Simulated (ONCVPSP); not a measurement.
# Pseudopotential generation for chlorine: ONCV, PBE

Do these settings give a usable potential? It is generated, then checked for transferability, scattering, ghosts and hardness.

Program: ONCVPSP 4.0.1.1 (patched build). Reference atom: PBE, scalar-relativistic, spherical and spin-unpolarised. All values are calculated.

## Step 1: The atom and the settings

Typed settings, in words:

```json
{
 "element": "chlorine (Cl, Z = 17)",
 "type": "optimised norm-conserving Vanderbilt (ONCV)",
 "frozen core": "[Ne]",
 "valence charge": "7",
 "reference configuration": "3s2 3p5",
 "partial waves": "3s: rc 1.25 bohr, ncon 5, nbas 9, qcut 4.6 1/bohr, 2 projectors, debl 1.1 Ha; 3p: rc 1.30 bohr, ncon 3, nbas 6, qcut 6.2 1/bohr, 1 projector; d scattering state at 0.25 Ha: rc 1.20 bohr, ncon 3, nbas 7, qcut 9.5 1/bohr, 2 projectors, debl 2 Ha",
 "local potential": "polynomial inside 0.75 bohr (lpopt 5, dvloc0 2 Ha)",
 "core correction": "Teter function, fcfact 5, rcfact 1.4"
}
```

An earlier all-electron run gives the scale for the radii.

All-electron outer shells of the reference configuration (PBE, scalar-relativistic, ld1.x):

```csv
shell,level (eV),outermost node (bohr),outermost maximum (bohr)
2s,-252.70,0.12,0.36
2p,-191.63,–,0.30
3s,-20.69,0.55,1.29
3p,-8.59,0.53,1.43
```

## Step 2: Generation

Cl.dat

```
# ATOM AND REFERENCE CONFIGURATION
# atsym  z   nc   nv     iexc    psfile
  Cl 17.00    3    2        4      upf
#
#   n    l    f
    1    0    2.00
    2    0    2.00
    2    1    6.00
    3    0    2.00
    3    1    5.00
#
# PSEUDOPOTENTIAL AND OPTIMIZATION
# lmax
    2
#
#   l,   rc,      ep,       ncon, nbas, qcut
    0    1.25    0.00    5    9    4.60
    1    1.30    0.00    3    6    6.20
    2    1.20    0.25    3    7    9.50
#
# LOCAL POTENTIAL
# lloc, lpopt,  rc(5),   dvloc0
    4    5    0.75    2.00
#
# VANDERBILT-KLEINMAN-BYLANDER PROJECTORs
# l, nproj, debl
    0    2    1.10
    1    1    1.50
    2    2    2.00
#
# MODEL CORE CHARGE
# icmod, fcfact, rcfact
    3    5.00    1.40
#
# LOG DERIVATIVE ANALYSIS
# epsh1, epsh2, depsh
   -2.00    5.00    0.02
#
# OUTPUT GRID
# rlmax, drl
    6.00    0.01
#
# TEST CONFIGURATIONS
# ncnf
    4
# nvcnf
#   n    l    f
    2
    3    0    2.00
    3    1    4.00
#
    2
    3    0    2.00
    3    1    3.00
#
    2
    3    0    2.00
    3    1    2.00
#
    2
    3    0    2.00
    3    1    4.50
#
```

The run is started by

```bash
$ oncvpsp.x < Cl.dat > Cl.out
```

Output in Cl.out (without the consistency checks and plot data):

```text
ONCVPSP  (Optimized Norm-Conservinng Vanderbilt PSeudopotential)
scalar-relativistic version 4.0.1.1, modified

#   n    l    f        energy (Ha)
    1    0    2.00    -1.0110868E+02
    2    0    2.00    -9.2864454E+00
    2    1    6.00    -7.0422518E+00
    3    0    2.00    -7.6041725E-01
    3    1    5.00    -3.1586689E-01

Reference configufation results
  iterations    23
  all-electron total energy (Ha)   -4.61433302D+02

Begin loop to  construct optimized pseudo wave functions
and semi-local pseudopoentials for all angular momenta

   Wellstate for l =  0  n =  4
     eigenvalue =   0.3396
     asymptotic potential =   0.8396
     half-point radius =  4.3935

Calculating optimized projector #   1

 for l=   0

    Fraction of norm inside rc  0.342993
    Optimizing pswf for qcut=   4.61 a_B^-1,  ecut=  10.63 Ha
    Residual kinetic energy error=  1.06D-02 Ha

    Energy error per electron        Cutoff
         Ha          eV             Ha
         0.01000     0.27211       10.80
         0.00100     0.02721       30.09
         0.00010     0.00272      101.01
         0.00001     0.00027      126.62

Calculating optimized projector #   2

 for l=   0

    Fraction of norm inside rc  0.078857
    Optimizing pswf for qcut=   4.61 a_B^-1,  ecut=  10.63 Ha
    Residual kinetic energy error=  5.46D-03 Ha

    Energy error per electron        Cutoff
         Ha          eV             Ha
         0.01000     0.27211        8.99
         0.00100     0.02721       35.23
         0.00010     0.00272      163.41
         0.00001     0.00027      191.46

Calculating optimized projector #   1

 for l=   1

    Fraction of norm inside rc  0.266328
    Optimizing pswf for qcut=   6.18 a_B^-1,  ecut=  19.13 Ha
    Residual kinetic energy error=  9.04D-05 Ha

    Energy error per electron        Cutoff
         Ha          eV             Ha
         0.01000     0.27211        5.22
         0.00100     0.02721       10.70
         0.00010     0.00272       19.08
         0.00001     0.00027       54.18

   Wellstate for l =  2  n =  3
     eigenvalue =   0.2500
     asymptotic potential =   0.7500
     half-point radius =  5.5565

   Wellstate for l =  2  n =  4
     eigenvalue =   2.2500
     asymptotic potential =   2.7500
     half-point radius =  2.5543

Calculating optimized projector #   1

 for l=   2

    Fraction of norm inside rc  0.074484
    Optimizing pswf for qcut=   9.51 a_B^-1,  ecut=  45.25 Ha
    Residual kinetic energy error=  1.07D-05 Ha

    Energy error per electron        Cutoff
         Ha          eV             Ha
         0.01000     0.27211       18.77
         0.00100     0.02721       29.76
         0.00010     0.00272       37.90
         0.00001     0.00027       45.95

Calculating optimized projector #   2

 for l=   2

    Fraction of norm inside rc  0.219706
    Optimizing pswf for qcut=   9.51 a_B^-1,  ecut=  45.25 Ha
    Residual kinetic energy error=  1.98D-04 Ha

    Energy error per electron        Cutoff
         Ha          eV             Ha
         0.01000     0.27211       30.81
         0.00100     0.02721       39.90
         0.00010     0.00272       48.52
         0.00001     0.00027      103.28

Construct Vanderbilt / Kleinmman-Bylander projectors

B matrix Hermiticity error, ll=   0
   1   2    5.8386E-05

  Orthonormal projector coefficients  3.4848E+01  6.2261E+00

B matrix Hermiticity error, ll=   2
   1   2    6.4444E-05

  Orthonormal projector coefficients -3.9762E+00 -1.1671E+00

Model core correction analysis
  based on d2Exc/dn_idn_j

d2excae - all-electron derivatives

   -3.535949D-02   -2.919261D-02
   -2.919331D-02   -2.694469D-02

d2excps - pseudofunction derivatives with no core correction

   -3.708638D-02   -3.056983D-02
   -3.057089D-02   -2.789592D-02

rms 2nd derivative error    1.385769E-03

rmatch, rhocmatch    0.8246    3.0893

Teter function model core charge with specified parameters

d2excps - pseudofunction derivatives with core correction

   -3.418020D-02   -2.866956D-02
   -2.867044D-02   -2.668452D-02

rms 2nd derivative error    7.080572E-04

Pseudoatom total energy  -14.994542

Diagnostic tests using Vanderbilt-Kleinman-Bylander pseudopotentials
  1 or more projectors used as specified by nproj input data

   l    rcore       rmatch      e in        delta e   norm test  slope test

   0   1.2534953   1.2915542  -0.7604173  -0.0000078   1.0000473   1.0004649
   0   1.2534953   1.2915542   0.3395828   0.0000071   1.0001827   1.0001827

   1   1.3070993   1.3467857  -0.3158669   0.0000061   1.0000091   0.9998814

   2   1.2020897   1.2385877   0.2500000  -0.0001058   1.0000697   1.0000697
   2   1.2020897   1.2385877   2.2500000  -0.0000272   1.0001625   1.0001625

 Testing for bound ghosts
   n   l    E NL Schr. Eq   E Basis Diag.   E Cutoff

   1   0       -0.760425       -0.748880    220.76

   2   1       -0.315861       -0.286377     56.83

 Testing for highly-localized positive-energy ghosts
       l    <radius>/rc     E Basis Diag.   E Cutoff

       0        0.451190        4.135526    220.76  WARNING - GHOST(+)

Test configuration 0

   n   l     f        eae           eps        diff
   1   0  2.0000 -101.10868280
   2   0  2.0000   -9.28644538
   2   1  6.0000   -7.04225176
   3   0  2.0000   -0.76041725   -0.76042509   -7.84D-06
   3   1  5.0000   -0.31586689   -0.31586084    6.05D-06

    Total energies and differences
      AE_ref= -4.61433302D+02  AE_tst= -4.61433302D+02  dif=  0.00D+00
      PS_ref= -1.49945416D+01  PS_tst= -1.49945416D+01  dif=  1.78D-15
      PSP excitation error= -1.78D-15

Test configuration 1

   n   l     f        eae           eps        diff
   1   0  2.0000 -101.58997250
   2   0  2.0000   -9.75782389
   2   1  6.0000   -7.51474620
   3   0  2.0000   -1.17943899   -1.17891204    5.27D-04
   3   1  4.0000   -0.71388463   -0.71341311    4.72D-04

    Total energies and differences
      AE_ref= -4.61433302D+02  AE_tst= -4.60923400D+02  dif=  5.10D-01
      PS_ref= -1.49945416D+01  PS_tst= -1.44847942D+01  dif=  5.10D-01
      PSP excitation error=  1.56D-04

Test configuration 2

   n   l     f        eae           eps        diff
   1   0  2.0000 -102.16287788
   2   0  2.0000  -10.31132582
   2   1  6.0000   -8.07035097
   3   0  2.0000   -1.65066312   -1.64908849    1.57D-03
   3   1  3.0000   -1.16439521   -1.16295722    1.44D-03

    Total energies and differences
      AE_ref= -4.61433302D+02  AE_tst= -4.59988241D+02  dif=  1.45D+00
      PS_ref= -1.49945416D+01  PS_tst= -1.35504767D+01  dif=  1.44D+00
      PSP excitation error=  9.97D-04

Test configuration 3

   n   l     f        eae           eps        diff
   1   0  2.0000 -102.81896836
   2   0  2.0000  -10.93703232
   2   1  6.0000   -8.69929363
   3   0  2.0000   -2.16371979   -2.16062883    3.09D-03
   3   1  2.0000   -1.65791535   -1.65510327    2.81D-03

    Total energies and differences
      AE_ref= -4.61433302D+02  AE_tst= -4.58580469D+02  dif=  2.85D+00
      PS_ref= -1.49945416D+01  PS_tst= -1.21447084D+01  dif=  2.85D+00
      PSP excitation error=  3.00D-03

Test configuration 4

   n   l     f        eae           eps        diff
   1   0  2.0000 -101.33708112
   2   0  2.0000   -9.51096942
   2   1  6.0000   -7.26722044
   3   0  2.0000   -0.96249087   -0.96229120    2.00D-04
   3   1  4.5000   -0.50749013   -0.50731055    1.80D-04

    Total energies and differences
      AE_ref= -4.61433302D+02  AE_tst= -4.61228144D+02  dif=  2.05D-01
      PS_ref= -1.49945416D+01  PS_tst= -1.47894069D+01  dif=  2.05D-01
      PSP excitation error=  2.32D-05
```

Run time: 3.1 s. Hardware: 1 thread of Neoverse-V1, shared host.

Partial waves on a coarse radial grid (AE all-electron, PS pseudo):

```csv
r (bohr),3s AE,3s PS
0.065,0.2098,0.0244
0.130,-0.0410,0.0494
0.195,-0.2863,0.0764
0.260,-0.4156,0.1076
0.325,-0.4293,0.1450
0.390,-0.3582,0.1892
0.455,-0.2345,0.2394
0.520,-0.0841,0.2943
0.585,0.0741,0.3532
0.650,0.2276,0.4164
0.715,0.3686,0.4843
0.780,0.4931,0.5561
0.845,0.5993,0.6292
0.910,0.6871,0.6989
0.975,0.7571,0.7608
1.040,0.8103,0.8110
1.105,0.8481,0.8481
1.170,0.8723,0.8722
1.235,0.8846,0.8845
1.300,0.8867,0.8867
1.365,0.8803,0.8803
1.430,0.8669,0.8669
1.495,0.8478,0.8478
1.560,0.8243,0.8243
1.625,0.7974,0.7974
1.690,0.7680,0.7679
```

Densities times 4π (e/bohr³); a dash where the program caps the true core:

```csv
r (bohr),pseudo valence,true core,model core
0.065,0.3022,–,15.29
0.195,0.4817,–,14.11
0.325,0.8651,–,12
0.455,1.408,–,9.381
0.585,1.998,–,6.712
0.715,2.556,8.002,4.368
0.845,3.014,2.588,2.561
0.975,3.251,0.8343,1.334
1.105,3.188,0.2697,0.6057
1.235,2.877,0.08725,0.2311
1.365,2.439,0.02832,0.06966
1.495,1.984,0.009251,0.0145
1.625,1.57,0.003035,0.001314
```

## Step 3: The configuration tests of the same run

The tests as a table, with energies relative to 3s2 3p5.

```tsv
valence configuration	charge	ΔE all-electron (eV)	error AE − PS (meV)
3s2 3p4	+1	13.875	+4.2
3s2 3p3	+2	39.322	+27
3s2 3p2	+3	77.630	+82
3s2 3p4.5	+0.5	5.583	+0.6
```

## Step 4: Scattering by logarithmic derivatives

Taken from the files of the generation run. The phase is arctan(r·R′/R) of the radial function R, unwrapped, with energies in Ha. A pole is an energy at which the radial function vanishes at the test radius. The pseudo phase is shifted by a multiple of π to meet the all-electron one at the reference energy. Levels narrower than the energy grid can be missing from the poles. The last column is the largest difference on the grid between −0.5 and +0.5 Ha.

| channel | radius (bohr) | reference (Ha) | poles AE | poles PS | window around the reference with phases within 0.05 rad (Ha) | largest difference near zero (rad) |
| --- | --- | --- | --- | --- | --- | --- |
| s | 1.27 | -0.76 | 3.89 | 3.45 | below 3.7 | 0.000 |
| p | 1.32 | -0.32 | 3.69 | 2.98 | below 2.8 | 0.005 |
| d | 1.22 | 0.25 | 4.34 | 4.34 | the whole range | 0.000 |

Phases (rad) along the scan:

```csv
E (Ha),p AE,p PS,s AE,s PS
-1.98,0.700,0.681,0.218,0.216
-1.62,0.505,0.487,-0.088,-0.089
-1.26,0.232,0.219,-0.404,-0.404
-0.90,-0.111,-0.117,-0.676,-0.676
-0.54,-0.463,-0.464,-0.884,-0.884
-0.18,-0.752,-0.752,-1.037,-1.037
0.18,-0.963,-0.966,-1.150,-1.150
0.54,-1.112,-1.119,-1.236,-1.236
0.90,-1.220,-1.231,-1.302,-1.302
1.26,-1.300,-1.317,-1.355,-1.356
1.62,-1.363,-1.385,-1.399,-1.400
1.98,-1.413,-1.441,-1.436,-1.437
2.34,-1.455,-1.491,-1.468,-1.470
2.70,-1.491,-1.536,-1.495,-1.501
3.06,-1.522,-1.581,-1.520,-1.531
3.42,-1.550,-1.628,-1.543,-1.567
3.78,-1.577,-1.680,-1.564,-1.637
4.14,-1.602,-1.746,-1.585,-4.304
4.50,-1.627,-1.839,-1.604,-4.655
4.86,-1.652,-1.993,-1.623,-4.700
```

## Step 5: Plane-wave cutoff and ghosts

Read off the output, the cutoffs (Ha) at which the residual kinetic energy of the hardest occupied pseudo-wave falls to 1 and 0.1 mHa per electron: 30 Ha and 101 Ha.

The program's own ghost test: no bound ghost flagged; GHOST(+) flagged for s at 112.5 eV.

Cutoff (Ha) at which the first wave of each channel reaches a given error (Ha per electron):

```csv
error,s,p,d
1.0e-02,10.8,5.2,18.8
3.2e-03,15.0,6.6,24.5
1.0e-03,30.1,10.7,29.8
3.2e-04,58.6,15.7,34.1
1.0e-04,101.0,19.1,37.9
3.2e-05,115.9,30.9,41.8
1.0e-05,126.6,54.2,46.0
```

## Step 6: What came out

| quantity | value |
| --- | --- |
| cutoffs for 1 and 0.1 mHa per electron, occupied waves | 30 Ha and 101 Ha |
| bound ghosts | none found |
| GHOST(+) flags | s at 113 eV |
| largest test error (AE − PS) | +82 meV, for 3s2 3p2 |
| largest phase difference near zero energy, channels read | 0.005 rad |
| rms error of d²Exc/dn², without and with the model core | 1.39 and 0.71 mHa |

By total energies transferability is fair: the largest error is 82 meV on 77.6 eV, for 3s2 3p2. That test lies far up in energy; among those under 40 eV, nearer to bonding, the largest error is 27 meV. It counts as of middling hardness, with 30 Ha needed at the looser tolerance. The tighter tolerance needs 101 Ha, and converged work needs a cutoff nearer that. At the looser tolerance the 3s wave is the slowest; 3p needs 11 Ha. No bound ghost shows below the valence levels. Near zero energy the phases of the channels with partial waves agree within 0.005 rad. The program also flags highly localised states, GHOST(+) (s).
